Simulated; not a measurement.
# Hf2Mg2C3: a trial structure relaxed, part 4 of 4

The task: take a trial cell of Hf2Mg2C3 to zero force and stress.

DFT PBE, scalar-relativistic, plane waves, PAW.

## (5) Relaxation on the finer mesh

The end of the coarse run is made exact in the group found at a tolerance of 0.06 Å and reduced to its primitive cell.

input.yaml

```yaml
crystal:
  lattice:
    - [3.7643815186, 0.0, 0.0]
    - [0.0, 4.2858343118, 0.0]
    - [0.0, 0.0, 6.1062725739]
  atoms:
    - { symbol: Mg, position: [0.0, 0.0, 0.0] }
    - { symbol: Mg, position: [0.0, 0.0, 0.5] }
    - { symbol: Hf, position: [0.5, 0.5, 0.2358650068] }
    - { symbol: Hf, position: [0.5, 0.5, 0.7641349932] }
    - { symbol: C, position: [0.0, 0.5, 0.0] }
    - { symbol: C, position: [0.0, 0.5, 0.5] }
    - { symbol: C, position: [0.5, 0.0, 0.0] }
basis:
  ecutwfc: 420
kpoints:
  mp_grid: { grid: [10, 10, 6] }
hamiltonian:
  xc: pbe
scf:
  occupations: { method: gaussian, width: 0.1 }
output:
  forces: true
  stress: true
  eigenvalues: true
relax:
  adjacent_minimum: "off"
  f_tol: 0.01
  max_steps: 80
  cell: { stress_tol: 0.05 }
```

On the command line:

```sh
$ dft run input.yaml --threads 1 --pin off --max-ram 2560MiB --backend cpu --events-out ev --progress --plain --runs-dir out
```

The log of the run:

```text
Warning: RAYON_NUM_THREADS=1 ignored (pool sized by the plan → 1); use --threads N
Engine: dft, x86_64-unknown-linux-gnu
Pseudopotentials: kind: paw
Pseudopotential: Mg, paw, valence charge 10, recommended cutoff 420 eV (normal), Mg.paw
Pseudopotential: Hf, paw, valence charge 26, recommended cutoff 420 eV (normal), Hf.paw
Pseudopotential: C, paw, valence charge 4, recommended cutoff 420 eV (normal), C.paw
Functional definition: PBE
  parameter kappa = 0.804
  parameter beta = 0.06672455060314922
  exchange = pbe_x(kappa = kappa, mu = beta*pi^2/3)
  correlation = pbe_c(beta = beta)
Crystal: 7 atoms, lattice volume = 98.516 Å³
Basis set: ecut = 420 eV, 1939 PW (Γ), exchange–correlation on 54×60×90 points (8 copies of the dense FFT grid, shifted against one another)
Bands: 51, of which v1, the nominal top of the filled ones, is band 42 counted from 1 (41 counted from 0)
Symmetry: 8 space group operations
Space group: Pmmm (ITA 47), of the structure as read, at distance tolerance 4.6e-5 Å
k-points: 144 of 600
Non-local potential: Mg, projectors of the file, l = 0: 3, l = 1: 2, l = 2: 1
Non-local potential: Hf, projectors of the file, l = 0: 3, l = 1: 2, l = 2: 2, l = 3: 3
Non-local potential: C, projectors of the file, l = 0: 2, l = 1: 2, l = 2: 1
PAW form: soft (Blöchl's): semilocal exchange-correlation on the pseudo side does not see the compensation charge
PAW one-centre angular grid: Mg, 110 points (default); XC on 64 Gauss nodes
PAW one-centre angular grid: Hf, 590 points (default); XC on 64 Gauss nodes
PAW one-centre angular grid: C, 110 points (default); XC on 64 Gauss nodes
Initial density: superposition of atomic densities (neutral atoms: chi_scale 0, normalization atom), corrected by the library's trained network
Initial wavefunctions: pseudopotential atomic-orbital guess
Functional: x = pbe(κ = 0.804, μ = 0.2195149727645171), c = pbe(β = 0.06672455060314922)
SCF iter   1: F=—  HF=-36040.229545 eV  |F-HF|=—  |Δ(HF+E_count)|=         —  Δρ=1.40e-2  dr2=4.57e-1  ethr=1.77e-3  ⟨swp⟩=5.6  Hψ=28632  notcnv=0  defer=10
preconditioner: auto → Kerker (q_TF=auto, 2.657 Å⁻¹)  [metal: Δε(μ)=0.015 eV  Ē_g=11.424 eV  σ=0.100 eV  W_gap=0.08  n_scr=36 (ndim 8)  ℏωp=27.0 eV  f_vac=0.000  D(μ)=3.28/eV (n_scr^D=28)]
SCF iter   2: F=—  HF=-36040.191411 eV  |F-HF|=—  |Δ(HF+E_count)|=   3.81e-2  Δρ=6.78e-3  dr2=1.40e-1  ethr=5.44e-4  ⟨swp⟩=1.0  Hψ=8508  notcnv=0  defer=17
SCF iter   3: F=—  HF=-36040.173666 eV  |F-HF|=—  |Δ(HF+E_count)|=   1.77e-2  Δρ=1.43e-3  dr2=5.88e-3  ethr=1.67e-4  ⟨swp⟩=1.9  Hψ=7740  notcnv=0  defer=17
SCF iter   4: F=—  HF=-36040.172978 eV  |F-HF|=—  |Δ(HF+E_count)|=   6.87e-4  Δρ=8.09e-4  dr2=6.33e-4  ethr=7.00e-6  ⟨swp⟩=2.0  Hψ=12631  notcnv=0  defer=17
SCF iter   5: F=—  HF=-36040.171941 eV  |F-HF|=—  |Δ(HF+E_count)|=   1.04e-3  Δρ=3.36e-4  dr2=9.51e-5  ethr=7.54e-7  ⟨swp⟩=2.4  Hψ=12945  notcnv=0  defer=17
SCF iter   6: F=—  HF=-36040.171897 eV  |F-HF|=—  |Δ(HF+E_count)|=   4.43e-5  Δρ=1.17e-4  dr2=1.54e-5  ethr=1.13e-7  ⟨swp⟩=2.1  Hψ=12529  notcnv=0  defer=80
SCF iter   7: F=—  HF=-36040.171895 eV  |F-HF|=—  |Δ(HF+E_count)|=   1.42e-6  Δρ=2.86e-5  dr2=9.21e-7  ethr=1.83e-8  ⟨swp⟩=2.0  Hψ=12532  notcnv=0  defer=88
SCF iter   8: F=-36040.171895 eV  HF=-36040.171895 eV  |F-HF|=3.32e-8  |Δ(HF+E_count)|=   1.16e-7  Δρ=9.00e-6  dr2=9.82e-8  ethr=1.19e-10  ⟨swp⟩=7.8  Hψ=35142  notcnv=0
SCF 1 converged in 8 iterations: F = -36040.171895 eV  dr2 = 9.82e-8
relax step   1: F+E_penalty+E_count = -36040.17189515 eV  Δ(F+E_penalty+E_count) = +0.000e0 eV  max|allowed force component| = 2.191e-2 eV/Å  Δτ_max = 0.0000 Å  P = -0.044 GPa  Ω = 98.516 Å³  (8 SCF iters, dr2 threshold 1.00e-7 eV, accepted)
Crystal: 7 atoms, lattice volume = 98.476 Å³
Initial density: handed on by an earlier stage of this run
Initial wavefunctions: those handed on with the density
iter 1 solved again at ethr=1.19e-6 eV; its pass at ethr=3.10e-3 eV (dr2=1.00e-3 eV) is discarded
SCF iter   1: F=—  HF=-36040.172433 eV  |F-HF|=—  |Δ(HF+E_count)|=         —  Δρ=5.93e-4  dr2=9.97e-4  ethr=1.19e-6  ⟨swp⟩=2.1  Hψ=28524  notcnv=0
preconditioner: auto → Kerker (q_TF=auto, 2.657 Å⁻¹)  [metal: Δε(μ)=0.010 eV  Ē_g=11.434 eV  σ=0.100 eV  W_gap=0.05  n_scr=36 (ndim 8)  ℏωp=27.0 eV  f_vac=0.000  D(μ)=2.54/eV (n_scr^D=16)]
SCF iter   2: F=—  HF=-36040.172323 eV  |F-HF|=—  |Δ(HF+E_count)|=   1.09e-4  Δρ=2.13e-4  dr2=1.17e-4  ethr=1.19e-6  ⟨swp⟩=1.9  Hψ=7863  notcnv=0
SCF iter   3: F=—  HF=-36040.172251 eV  |F-HF|=—  |Δ(HF+E_count)|=   7.27e-5  Δρ=1.04e-4  dr2=3.82e-5  ethr=1.40e-7  ⟨swp⟩=1.4  Hψ=7465  notcnv=0
SCF iter   4: F=—  HF=-36040.172242 eV  |F-HF|=—  |Δ(HF+E_count)|=   8.74e-6  Δρ=2.89e-5  dr2=1.61e-6  ethr=4.55e-8  ⟨swp⟩=2.0  Hψ=9663  notcnv=0
SCF iter   5: F=-36040.172241 eV  HF=-36040.172242 eV  |F-HF|=6.09e-7  |Δ(HF+E_count)|=   3.68e-7  Δρ=1.57e-5  dr2=5.48e-7  ethr=8.33e-10  ⟨swp⟩=6.3  Hψ=30775  notcnv=0
SCF 2 converged in 5 iterations: F = -36040.172241 eV  dr2 = 5.48e-7
relax step   2: F+E_penalty+E_count = -36040.17224099 eV  Δ(F+E_penalty+E_count) = -3.458e-4 eV  max|allowed force component| = 5.631e-2 eV/Å  Δτ_max = 0.0025 Å  P = -0.074 GPa  Ω = 98.476 Å³  energy of the carried Pulay correction = +4.142e-5 eV  (5 SCF iters, dr2 threshold 7.00e-7 eV, accepted)
Crystal: 7 atoms, lattice volume = 98.424 Å³
iter 1 solved again at ethr=2.20e-7 eV; its pass at ethr=3.10e-3 eV (dr2=1.85e-4 eV) is discarded
SCF iter   1: F=—  HF=-36040.172603 eV  |F-HF|=—  |Δ(HF+E_count)|=         —  Δρ=2.83e-4  dr2=1.83e-4  ethr=2.20e-7  ⟨swp⟩=2.0  Hψ=28813  notcnv=0
preconditioner: auto → Kerker (q_TF=auto, 2.657 Å⁻¹)  [metal: Δε(μ)=0.016 eV  Ē_g=11.438 eV  σ=0.100 eV  W_gap=0.09  n_scr=36 (ndim 8)  ℏωp=27.0 eV  f_vac=0.000  D(μ)=2.58/eV (n_scr^D=16)]
SCF iter   2: F=—  HF=-36040.172533 eV  |F-HF|=—  |Δ(HF+E_count)|=   7.03e-5  Δρ=1.19e-4  dr2=2.69e-5  ethr=2.18e-7  ⟨swp⟩=2.0  Hψ=8236  notcnv=0
SCF iter   3: F=—  HF=-36040.172528 eV  |F-HF|=—  |Δ(HF+E_count)|=   5.07e-6  Δρ=5.03e-5  dr2=7.62e-6  ethr=3.21e-8  ⟨swp⟩=1.3  Hψ=7445  notcnv=0
SCF iter   4: F=—  HF=-36040.172526 eV  |F-HF|=—  |Δ(HF+E_count)|=   1.81e-6  Δρ=1.38e-5  dr2=2.97e-7  ethr=9.07e-9  ⟨swp⟩=2.0  Hψ=11225  notcnv=0
SCF iter   5: F=-36040.172526 eV  HF=-36040.172526 eV  |F-HF|=1.09e-7  |Δ(HF+E_count)|=   4.39e-8  Δρ=7.27e-6  dr2=1.04e-7  ethr=2.36e-10  ⟨swp⟩=5.3  Hψ=26926  notcnv=0
SCF 3 converged in 5 iterations: F = -36040.172526 eV  dr2 = 1.04e-7
relax step   3: F+E_penalty+E_count = -36040.17252572 eV  Δ(F+E_penalty+E_count) = -2.847e-4 eV  max|allowed force component| = 2.597e-2 eV/Å  Δτ_max = 0.0013 Å  P = -0.022 GPa  Ω = 98.424 Å³  energy of the carried Pulay correction = +9.571e-5 eV  (5 SCF iters, dr2 threshold 1.98e-7 eV, accepted)
Crystal: 7 atoms, lattice volume = 98.442 Å³
iter 1 solved again at ethr=1.42e-7 eV; its pass at ethr=3.10e-3 eV (dr2=1.19e-4 eV) is discarded
SCF iter   1: F=—  HF=-36040.172627 eV  |F-HF|=—  |Δ(HF+E_count)|=         —  Δρ=2.49e-4  dr2=1.19e-4  ethr=1.42e-7  ⟨swp⟩=2.0  Hψ=29836  notcnv=0
preconditioner: auto → Kerker (q_TF=auto, 2.657 Å⁻¹)  [metal: Δε(μ)=0.018 eV  Ē_g=11.439 eV  σ=0.100 eV  W_gap=0.10  n_scr=36 (ndim 8)  ℏωp=27.0 eV  f_vac=0.000  D(μ)=2.58/eV (n_scr^D=16)]
SCF iter   2: F=—  HF=-36040.172614 eV  |F-HF|=—  |Δ(HF+E_count)|=   1.22e-5  Δρ=1.05e-4  dr2=1.41e-5  ethr=1.41e-7  ⟨swp⟩=2.0  Hψ=8314  notcnv=0
SCF iter   3: F=—  HF=-36040.172559 eV  |F-HF|=—  |Δ(HF+E_count)|=   5.56e-5  Δρ=4.59e-5  dr2=4.50e-6  ethr=1.67e-8  ⟨swp⟩=2.0  Hψ=12392  notcnv=0
SCF iter   4: F=—  HF=-36040.172558 eV  |F-HF|=—  |Δ(HF+E_count)|=   8.87e-7  Δρ=1.56e-5  dr2=4.49e-7  ethr=5.36e-9  ⟨swp⟩=2.0  Hψ=11137  notcnv=0
SCF iter   5: F=—  HF=-36040.172558 eV  |F-HF|=—  |Δ(HF+E_count)|=   3.00e-7  Δρ=1.04e-5  dr2=9.79e-8  ethr=5.34e-10  ⟨swp⟩=2.0  Hψ=13107  notcnv=0
SCF iter   6: F=-36040.172557 eV  HF=-36040.172558 eV  |F-HF|=1.65e-8  |Δ(HF+E_count)|=   1.79e-8  Δρ=3.31e-6  dr2=2.27e-8  ethr=5.02e-11  ⟨swp⟩=4.1  Hψ=25280  notcnv=0
SCF 4 converged in 6 iterations: F = -36040.172557 eV  dr2 = 2.27e-8
relax step   4: F+E_penalty+E_count = -36040.17255749 eV  Δ(F+E_penalty+E_count) = -3.177e-5 eV  max|allowed force component| = 2.200e-3 eV/Å  Δτ_max = 0.0014 Å  P = -0.040 GPa  Ω = 98.442 Å³  energy of the carried Pulay correction = +7.703e-5 eV  (6 SCF iters, dr2 threshold 4.22e-8 eV, accepted)
Crystal: 7 atoms, lattice volume = 98.407 Å³
iter 1 solved again at ethr=5.35e-9 eV; its pass at ethr=3.10e-3 eV (dr2=4.50e-6 eV) is discarded
SCF iter   1: F=—  HF=-36040.172656 eV  |F-HF|=—  |Δ(HF+E_count)|=         —  Δρ=6.08e-5  dr2=4.68e-6  ethr=5.35e-9  ⟨swp⟩=2.9  Hψ=30427  notcnv=0
preconditioner: auto → Kerker (q_TF=auto, 2.657 Å⁻¹)  [metal: Δε(μ)=0.015 eV  Ē_g=11.439 eV  σ=0.100 eV  W_gap=0.09  n_scr=36 (ndim 8)  ℏωp=27.0 eV  f_vac=0.000  D(μ)=2.57/eV (n_scr^D=16)]
SCF iter   2: F=—  HF=-36040.172607 eV  |F-HF|=—  |Δ(HF+E_count)|=   4.90e-5  Δρ=3.36e-5  dr2=1.93e-6  ethr=5.35e-9  ⟨swp⟩=2.0  Hψ=13193  notcnv=0
SCF iter   3: F=—  HF=-36040.172607 eV  |F-HF|=—  |Δ(HF+E_count)|=   5.13e-7  Δρ=1.10e-5  dr2=2.68e-7  ethr=2.30e-9  ⟨swp⟩=2.0  Hψ=8821  notcnv=0
SCF iter   4: F=—  HF=-36040.172607 eV  |F-HF|=—  |Δ(HF+E_count)|=   6.30e-8  Δρ=4.33e-6  dr2=3.04e-8  ethr=3.19e-10  ⟨swp⟩=2.0  Hψ=8949  notcnv=0
SCF iter   5: F=-36040.172607 eV  HF=-36040.172607 eV  |F-HF|=2.12e-8  |Δ(HF+E_count)|=  7.28e-11  Δρ=2.28e-6  dr2=6.77e-9  ethr=2.96e-11  ⟨swp⟩=4.5  Hψ=25929  notcnv=0
SCF 5 converged in 5 iterations: F = -36040.172607 eV  dr2 = 6.77e-9
relax step   5: F+E_penalty+E_count = -36040.17260661 eV  Δ(F+E_penalty+E_count) = -4.912e-5 eV  max|allowed force component| = 1.090e-4 eV/Å  Δτ_max = 0.0002 Å  P = -0.008 GPa  Ω = 98.407 Å³  energy of the carried Pulay correction = +1.135e-4 eV  (5 SCF iters, dr2 threshold 2.49e-8 eV, accepted)
Initial wavefunctions: pseudopotential atomic-orbital guess (no wavefunctions were taken with the density)
iter 1 solved again at ethr=1.39e-8 eV; its pass at ethr=3.10e-3 eV (dr2=1.17e-5 eV) is discarded
SCF iter   1: F=—  HF=-36040.172537 eV  |F-HF|=—  |Δ(HF+E_count)|=         —  Δρ=1.21e-5  dr2=2.41e-8  ethr=1.39e-8  ⟨swp⟩=3.2  Hψ=49012  notcnv=0
preconditioner: auto → Kerker (q_TF=auto, 2.657 Å⁻¹)  [metal: Δε(μ)=0.016 eV  Ē_g=11.439 eV  σ=0.100 eV  W_gap=0.09  n_scr=36 (ndim 8)  ℏωp=27.0 eV  f_vac=0.000  D(μ)=2.57/eV (n_scr^D=16)]
SCF iter   2: F=—  HF=-36040.172489 eV  |F-HF|=—  |Δ(HF+E_count)|=   4.81e-5  Δρ=6.72e-6  dr2=1.00e-8  ethr=2.87e-11  ⟨swp⟩=3.0  Hψ=19076  notcnv=0
SCF iter   3: F=—  HF=-36040.172489 eV  |F-HF|=—  |Δ(HF+E_count)|=   4.42e-8  Δρ=4.23e-6  dr2=2.93e-9  ethr=1.19e-11  ⟨swp⟩=2.1  Hψ=11211  notcnv=0
SCF iter   4: F=—  HF=-36040.172489 eV  |F-HF|=—  |Δ(HF+E_count)|=   3.14e-8  Δρ=7.34e-7  dr2=6.27e-10  ethr=3.49e-12  ⟨swp⟩=2.0  Hψ=13416  notcnv=0
SCF iter   5: F=—  HF=-36040.172489 eV  |F-HF|=—  |Δ(HF+E_count)|=  5.09e-11  Δρ=3.07e-7  dr2=1.48e-10  ethr=1.00e-12  ⟨swp⟩=2.4  Hψ=10718  notcnv=0
SCF iter   6: F=-36040.172489 eV  HF=-36040.172489 eV  |F-HF|=7.28e-12  |Δ(HF+E_count)|=  4.37e-11  Δρ=2.01e-7  dr2=5.08e-11  ethr=1.00e-12  ⟨swp⟩=4.2  Hψ=25358  notcnv=0
SCF 6 converged in 6 iterations: F = -36040.172489 eV  dr2 = 5.08e-11
relax step   6: F+E_penalty+E_count = -36040.17248869 eV  Δ(F+E_penalty+E_count) = +1.179e-4 eV  max|allowed force component| = 4.461e-5 eV/Å  Δτ_max = 0.0000 Å  P = -0.010 GPa  Ω = 98.407 Å³  stress off target by 2.33e-2 GPa  SCF on the basis re-selected at this cell (its energy is not comparable with the rows above)  (6 SCF iters)
basis re-selected at this cell: Δ(F+E_penalty+E_count) = +1.179e-4 eV, ΔP = -0.002 GPa vs the last step (what re-selecting the basis moved, of the pressure what is left beyond the Pulay correction that the steps carried, after the strain that the cell walked since its last selection, with what the two solves' SCF thresholds leave and, on support functions, any second-order correction that the steps lacked; it is no measure of the basis error at this ecutwfc). This SCF's stress stands 2.33e-2 GPa from its target on what of the cell is left free (relax.cell.stress_tol is 5.00e-2 GPa) and its largest allowed force component is 4.46e-5 eV/Å (relax.f_tol is 1.00e-2 eV/Å): within both
SCF converged after 6 iterations
Free energy (F): -36040.172489 eV
Harris-Foulkes:  -36040.172489 eV  (|F-HF|=7.28e-12)
Internal energy: -36040.159622 eV  (E = F + TS)
E sigma→0 (E₀):  -36040.166055 eV
Entropy (-TS):   -0.012867 eV (-1.838 meV/atom)
Fermi energy:    13.843632 eV
--- Per-component energies (eV) ---
  E_band       = -707.380896
  E_kinetic    = 1251.028914
  E_local      = -15057.950415  (includes V_loc(G=0)·N_el)
  E_nonlocal   = -2217.093073
  E_hartree    = 6657.087089
  E_xc         = -800.230344
  E_vxc        = -783.488176  (∫ρ·V_xc dr)
  E_paw        = -14729.496049  (= ΣΔE_a)
  E_vpaw       = 2785.947891  (= ΣTr[D̂ρ^β])
  E_aug_tail   = 0.000003  (compensation charges beyond the density's cutoff)
  E_ewald      = -11143.505746
  E_smearing   = -0.012867  (= −TS)
  E_closure    = -0.000000  (closes the sum)
  Σ components = -36040.172489   (vs F -36040.172489, Δ=0.00e0)
--- Forces (eV/Å), atoms counted from 1 ---
  atom   1  Mg    -0.00000000     0.00000000     0.00000000
  atom   2  Mg     0.00000000     0.00000000     0.00000000
  atom   3  Hf    -0.00000000     0.00000000     0.00004461
  atom   4  Hf     0.00000000     0.00000000    -0.00004461
  atom   5  C     -0.00000000     0.00000000     0.00000000
  atom   6  C      0.00000000    -0.00000000     0.00000000
  atom   7  C      0.00000000     0.00000000     0.00000000
  max |Σ_I F_I| component: 6.78e-21 eV/Å
--- Stress (GPa, compression-positive) ---
       -0.023316      -0.000000      -0.000000
       -0.000000      -0.016795       0.000000
       -0.000000       0.000000       0.009111
  P = ⅓ Tr σ = -0.0103 GPa (-0.103 kbar)
--- Band table (eV; the first three rows and the last of 144) ---
  k-point 0: bands = ["-61.7571", "-60.1091", "-48.3981", "-48.3564", "-28.5709", "-28.5326", "-28.4337", "-26.9284", "-26.8606", "-26.8467", "-17.3890", "-17.1728", "-17.0907", "-16.9606", "-16.8655", "-16.6875", "1.4971", "1.6062", "1.6151", "1.6241", "1.6339", "1.6351", "1.6353", "1.6406", "1.6502", "1.6606", "1.6654", "1.6860", "1.6867", "1.7193", "1.7377", "3.7920", "5.3605", "8.0690", "9.3157", "9.5869", "10.8312", "10.9104", "11.8293", "12.0158", "12.5789", "14.2887", "14.5946", "14.8777", "15.4388", "16.6406", "17.4379", "17.5544", "18.2439", "18.2947", "18.7798"]
  k-point 1: bands = ["-61.7571", "-60.1091", "-48.3964", "-48.3581", "-28.5709", "-28.5326", "-28.4337", "-26.9285", "-26.8606", "-26.8467", "-17.3548", "-17.1691", "-17.0945", "-16.9560", "-16.8702", "-16.7256", "1.5339", "1.6083", "1.6181", "1.6249", "1.6333", "1.6349", "1.6354", "1.6355", "1.6510", "1.6583", "1.6646", "1.6890", "1.7006", "1.7343", "1.7550", "3.6528", "5.2752", "8.4024", "9.3347", "9.6842", "10.5818", "10.9173", "11.7232", "12.2471", "12.8643", "14.0774", "14.3328", "14.7953", "15.4960", "16.5498", "17.2928", "17.5869", "17.9912", "18.2322", "19.1105"]
  k-point 2: bands = ["-61.7571", "-60.1091", "-48.3925", "-48.3620", "-28.5708", "-28.5326", "-28.4337", "-26.9285", "-26.8606", "-26.8467", "-17.2700", "-17.1602", "-17.1035", "-16.9446", "-16.8818", "-16.8184", "1.5766", "1.6136", "1.6222", "1.6268", "1.6298", "1.6314", "1.6338", "1.6367", "1.6529", "1.6530", "1.6627", "1.6951", "1.6953", "1.7260", "1.9329", "3.3222", "5.1694", "9.0523", "9.3737", "9.9289", "10.4416", "10.9315", "11.4425", "11.9501", "13.7165", "13.7668", "14.3555", "14.6394", "15.6495", "16.3314", "16.4867", "17.0210", "17.3943", "18.2942", "18.9270"]
  k-point 143: bands = ["-61.7570", "-60.1092", "-48.3880", "-48.3624", "-28.5706", "-28.5349", "-28.4339", "-26.9280", "-26.8627", "-26.8467", "-17.1939", "-17.1679", "-17.1215", "-17.0304", "-16.9795", "-16.8672", "1.6090", "1.6127", "1.6168", "1.6188", "1.6295", "1.6326", "1.6370", "1.6466", "1.6533", "1.6565", "1.6913", "1.6979", "1.7072", "1.7185", "3.9705", "4.0186", "4.0817", "8.1442", "8.8817", "9.3571", "10.0784", "11.5004", "11.5696", "12.0375", "12.9024", "13.5447", "14.6504", "15.2087", "15.6672", "15.7019", "16.1149", "16.4192", "17.1720", "19.8562", "19.8851"]
--- Relaxed structure (5 steps of the walk, 5 accepted, 1 SCFs on fresh bases) ---
  F+E_penalty+E_count = -36040.17248869 eV   max|allowed force component| = 4.461e-5 eV/Å   (the final SCF, on the basis selected at the relaxed cell)
  cell:  # Å, volume = 98.4067 Å³
    - [3.7700815072446705, 6.122051702696861e-33, -3.538701150792815e-19]
    - [6.970095649547751e-33, 4.2738561936647, 1.3225309694013685e-32]
    - [-5.740192293885983e-19, 1.8842852987467085e-32, 6.107367128517382]
  atoms:
    - { symbol: Mg, position: [3.676460185329739e-35, -3.710448083468931e-37, 2.897817305224548e-70] }
    - { symbol: Mg, position: [2.046300565911438e-34, 2.203167206595346e-35, 0.5] }
    - { symbol: Hf, position: [0.5, 0.5, 0.23586456233834122] }
    - { symbol: Hf, position: [0.5, 0.5, 0.7641354376616588] }
    - { symbol: C, position: [-1.7120561417804723e-34, 0.5, 1.7105694144590052e-49] }
    - { symbol: C, position: [-1.2037062152420224e-35, 0.5, 0.5] }
    - { symbol: C, position: [0.5, 2.5088249831434828e-36, 0.0] }
```

Run time: 1.9 min. Hardware: 1 thread of AMD EPYC 9R14 (Zen 4), shared host; peak memory 0.78 GiB.

Step by step:

| step | energy from step 1 (eV/cell) | largest force component (eV/Å) | pressure (GPa) | volume (Å³) |
| --- | --- | --- | --- | --- |
| 1 | 0.0000 | 0.0219 | -0.04 | 98.52 |
| 2 | -0.0003 | 0.0563 | -0.07 | 98.48 |
| 3 | -0.0006 | 0.0260 | -0.02 | 98.42 |
| 4 | -0.0007 | 0.0022 | -0.04 | 98.44 |
| 5 | -0.0007 | 0.0001 | -0.01 | 98.41 |
| 6 | -0.0006 | 0.0000 | -0.01 | 98.41 |

Step 1 is the start. Step 6 repeats the geometry before it on a plane-wave basis chosen anew for that cell, so its energy need not be comparable with the rows above.

|  | before | after | change |
| --- | --- | --- | --- |
| a (Å) | 3.764 | 3.770 | +0.2 % |
| b (Å) | 4.286 | 4.274 | -0.3 % |
| c (Å) | 6.106 | 6.107 | 0.0 % |
| volume (Å³/atom) | 14.07 | 14.06 | -0.1 % |
| shortest distance (Å) | 1.882 | 1.885 | +0.2 % |
| space group (0.01 Å) | Pmmm | Pmmm | same |

The run keeps the 8 symmetry operations of the start, so it could not have lowered the symmetry.

## (6) Summary of results

This closing draws on all 4 parts. Changes of volume or cell count from the first structure of part 1.

| quantity | value |
| --- | --- |
| symmetry at the end (tolerance 0.05 Å) | space group Pmmm (No. 47) |
| conventional cell | a = 3.770 Å, b = 4.274 Å, c = 6.107 Å, α = 90.00°, β = 90.00°, γ = 90.00° |
| volume | 14.06 Å³/atom |
| energy over the elements | +0.43 eV/atom |
| gap on the mesh | none (metal) |

**Reading.** The space group Pmmm (No. 47) is kept, and the volume per atom shrinks by 38.7 % from the first guess. With a positive formation energy it can't be a ground state. No finished test with a distortion of lower symmetry is shown, so the end may be a saddle point. Spin-orbit coupling is left out for Hf.
